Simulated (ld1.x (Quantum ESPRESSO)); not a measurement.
# Selenium: generating and testing a TM potential

Do these settings give a usable potential? It is generated, then checked for transferability, scattering, ghosts and hardness.

Program: ld1.x (Quantum ESPRESSO) 7.5. Reference atom: PBE, scalar-relativistic, spherical and spin-unpolarised. All values are calculated.

**1. The atom and the settings**

Typed settings, in words:

* element: selenium (Se, Z = 34)
* type: norm-conserving Troullier–Martins (Kleinman–Bylander form)
* frozen core: [Ne]
* valence charge: 24
* reference configuration: 3s2 3p6 3d10 4s2 4p2.5 (charge +1.5)
* partial waves: 3s (bound): rc 0.85 bohr; 3p (bound): rc 0.90 bohr; 3d (bound): rc 0.55 bohr
* occupied shells without a wave: 4p, 4s
* local potential: all-electron potential smoothed inside 0.70 bohr (lloc = -1)
* core correction: a·sin(br)/r model core inside 0.55 bohr

**2. The generation run**

The input, Se.in:

```
 &input
   title='Se', zed=34., rel=1, dft='PBE', iswitch=3,
   config='[Ar] 3d10 4s2 4p2.5',
   nld=3, rlderiv=1.00, eminld=-19.0, emaxld=5.0, deld=0.04
 /
 &inputp
   pseudotype=2, tm=.true., lloc=-1, rcloc=0.70,
   nlcc=.true., rcore=0.55,
   file_pseudopw='Se.UPF', file_wfcaegen='ae.wfc', file_wfcncgen='nc.wfc', file_beta='beta', file_chi='chi'
 /
3
3S  1  0   2.00   0.00  0.85  0.85  0.0
3P  2  1   6.00   0.00  0.90  0.90  0.0
3D  3  2  10.00   0.00  0.55  0.55  0.0
 &test
   configts(1)='3s2 3p6 3d10 4s2 4p2.5'
 /
```

Run with:

```console
$ ld1.x < Se.in > Se.out
```

The output, Se.out (without the banner and most projector matrices):

```text
     Program LD1 v.7.5
     --------------------------- All-electron run ----------------------------

     Se
     scalar relativistic calculation

     atomic number is 34.00
     dft =PBE   lsd =0 sic =0 latt =0  beta=0.20 tr2=1.0E-14
     Exchange-correlation= PBE
                           (   1   4   3   4   0   0   0)
     mesh =1211 r(mesh) =  99.34906 a.u. xmin = -7.00 dx = 0.01250
     1 Ry =  13.60569312 eV, c = 137.03599908

     n l     nl                  e(Ry)          e(Ha)          e(eV)
     1 0     1S 1( 2.00)      -920.3368      -460.1684    -12521.8203
     2 0     2S 1( 2.00)      -119.3414       -59.6707     -1623.7221
     2 1     2P 1( 6.00)      -105.1146       -52.5573     -1430.1570
     3 0     3S 1( 2.00)       -16.9006        -8.4503      -229.9439
     3 1     3P 1( 6.00)       -12.4512        -6.2256      -169.4074
     3 2     3D 1(10.00)        -5.1096        -2.5548       -69.5200
     4 0     4S 1( 2.00)        -2.3606        -1.1803       -32.1179
     4 1     4P 1( 2.50)        -1.4927        -0.7464       -20.3095

     final scf error:  8.8E-15 reached in  35 iterations

     Etot =   -4858.478472 Ry,   -2429.239236 Ha,  -66102.967131 eV

     Ekin =    4957.835714 Ry,    2478.917857 Ha,   67454.791280 eV
     Encl =  -11674.614216 Ry,   -5837.307108 Ha, -158841.218358 eV
     Eh   =    2032.986231 Ry,    1016.493116 Ha,   27660.186783 eV
     Exc  =    -174.686200 Ry,     -87.343100 Ha,   -2376.726836 eV

     normalization and overlap integrals

     s(1S/1S) =  1.000000  <r> =   0.0441  <r2> =    0.0026  r(max) =   0.0287
     s(2S/2S) =  1.000000  <r> =   0.1959  <r2> =    0.0453  r(max) =   0.1651
     s(2P/2P) =  1.000000  <r> =   0.1711  <r2> =    0.0359  r(max) =   0.1318
     s(3S/3S) =  1.000000  <r> =   0.5740  <r2> =    0.3793  r(max) =   0.5021
     s(3P/3P) =  1.000000  <r> =   0.5894  <r2> =    0.4076  r(max) =   0.5021
     s(3D/3D) =  1.000000  <r> =   0.6293  <r2> =    0.4948  r(max) =   0.4544
     s(4S/4S) =  1.000000  <r> =   1.7182  <r2> =    3.3622  r(max) =   1.4898
     s(4P/4P) =  1.000000  <r> =   2.0497  <r2> =    4.8373  r(max) =   1.7309

     ------------------------ End of All-electron run ------------------------

     --------------------- Generating NC pseudopotential ---------------------

      Generating local potential from pseudized AE potential:
      Matching radius rcloc =   0.7000

      Local pseudo, rcloc= 0.704 Estimated cut-off energy=    48.81 Ry

      Computing core charge for nlcc:

       r > 0.55 : true rho core
       r < 0.55 : rho core = a sin(br)/r    a=   2.53  b=   5.03

      Integrated core pseudo-charge :   4.64

      Wfc   3S  rcut= 0.860  Using Troullier-Martins method

      Wfc   3P  rcut= 0.904  Using Troullier-Martins method

      Wfc   3D  rcut= 0.548  Using Troullier-Martins method

     ------------------- End of pseudopotential generation -------------------

     [... the all-electron block is printed once more ...]


     Computing logarithmic derivative in   1.00492
     Computing logarithmic derivative in   1.00492
     Computing the partial wave expansion
     R is outside the sphere for l=    0 j= 0.00
     R is outside the sphere for l=    1 j= 0.00
     R is outside the sphere for l=    2 j= 0.00

     ---------------------- Testing the pseudopotential ----------------------

     Se
     scalar relativistic calculation

     atomic number is 34.00   valence charge is 24.00
     dft =PBE   lsd =0 sic =0 latt =0  beta=0.20 tr2=1.0E-14
     mesh =1211 r(mesh) =  99.34906 xmin = -7.00 dx = 0.01250

     n l     nl             e AE (Ry)        e PS (Ry)    De AE-PS (Ry)
     1 0     3S   1( 2.00)      -16.90057      -16.90059        0.00002
     2 1     3P   1( 6.00)      -12.45121      -12.45126        0.00005
     3 2     3D   1(10.00)       -5.10963       -5.10930       -0.00033
     2 0     4S   1( 2.00)       -2.36062       -2.45650        0.09588  !
     3 1     4P   1( 2.50)       -1.49272       -1.49748        0.00476

     eps = 2.5E-15  iter = 23

     Etot =   -4858.478472 Ry,   -2429.239236 Ha,  -66102.967131 eV
     Etotps =  -751.522458 Ry,    -375.761229 Ha,  -10224.983932 eV

     Ekin =     492.408660 Ry,     246.204330 Ha,    6699.561124 eV
     Encl =   -1704.805539 Ry,    -852.402769 Ha,  -23195.060991 eV
     Ehrt =     596.230353 Ry,     298.115177 Ha,    8112.127214 eV
     Ecxc =     -62.705614 Ry,     -31.352807 Ha,    -853.153342 eV
     (Ecc =      -3.270055 Ry,      -1.635028 Ha,     -44.491368 eV)
     Epseu=     -72.650318 Ry,     -36.325159 Ha,    -988.457937 eV

     ---------------------- End of pseudopotential test ----------------------
```

It took 2.4 s on 1 thread, shared host. This counts the later configuration tests of the new file too.

Partial waves on a coarse radial grid (AE all-electron, PS pseudo):

```csv
r (bohr),3p AE,3p PS,3d AE,3d PS
0.045,-0.4228,0.0305,0.0344,0.0126
0.090,-0.7440,0.1193,0.1736,0.0922
0.135,-0.6656,0.2579,0.3834,0.2693
0.180,-0.3280,0.4337,0.6099,0.5208
0.225,0.1031,0.6302,0.8165,0.7858
0.270,0.5187,0.8297,0.9848,1.0044
0.315,0.8639,1.0149,1.1095,1.1480
0.360,1.1202,1.1712,1.1921,1.2230
0.405,1.2887,1.2885,1.2376,1.2523
0.450,1.3810,1.3616,1.2522,1.2559
0.495,1.4120,1.3910,1.2427,1.2429
0.540,1.3966,1.3810,1.2150,1.2150
0.585,1.3481,1.3389,1.1743,1.1743
0.630,1.2774,1.2730,1.1247,1.1247
0.675,1.1931,1.1914,1.0694,1.0694
0.720,1.1016,1.1011,1.0109,1.0109
0.765,1.0077,1.0077,0.9510,0.9510
0.810,0.9149,0.9149,0.8911,0.8911
0.855,0.8253,0.8253,0.8322,0.8322
0.900,0.7405,0.7405,0.7751,0.7751
0.945,0.6614,0.6614,0.7201,0.7201
0.990,0.5885,0.5885,0.6677,0.6677
1.035,0.5219,0.5219,0.6181,0.6181
1.080,0.4615,0.4615,0.5713,0.5713
1.125,0.4070,0.4070,0.5274,0.5274
1.170,0.3582,0.3582,0.4863,0.4863
```

[end of part 1 of 2]
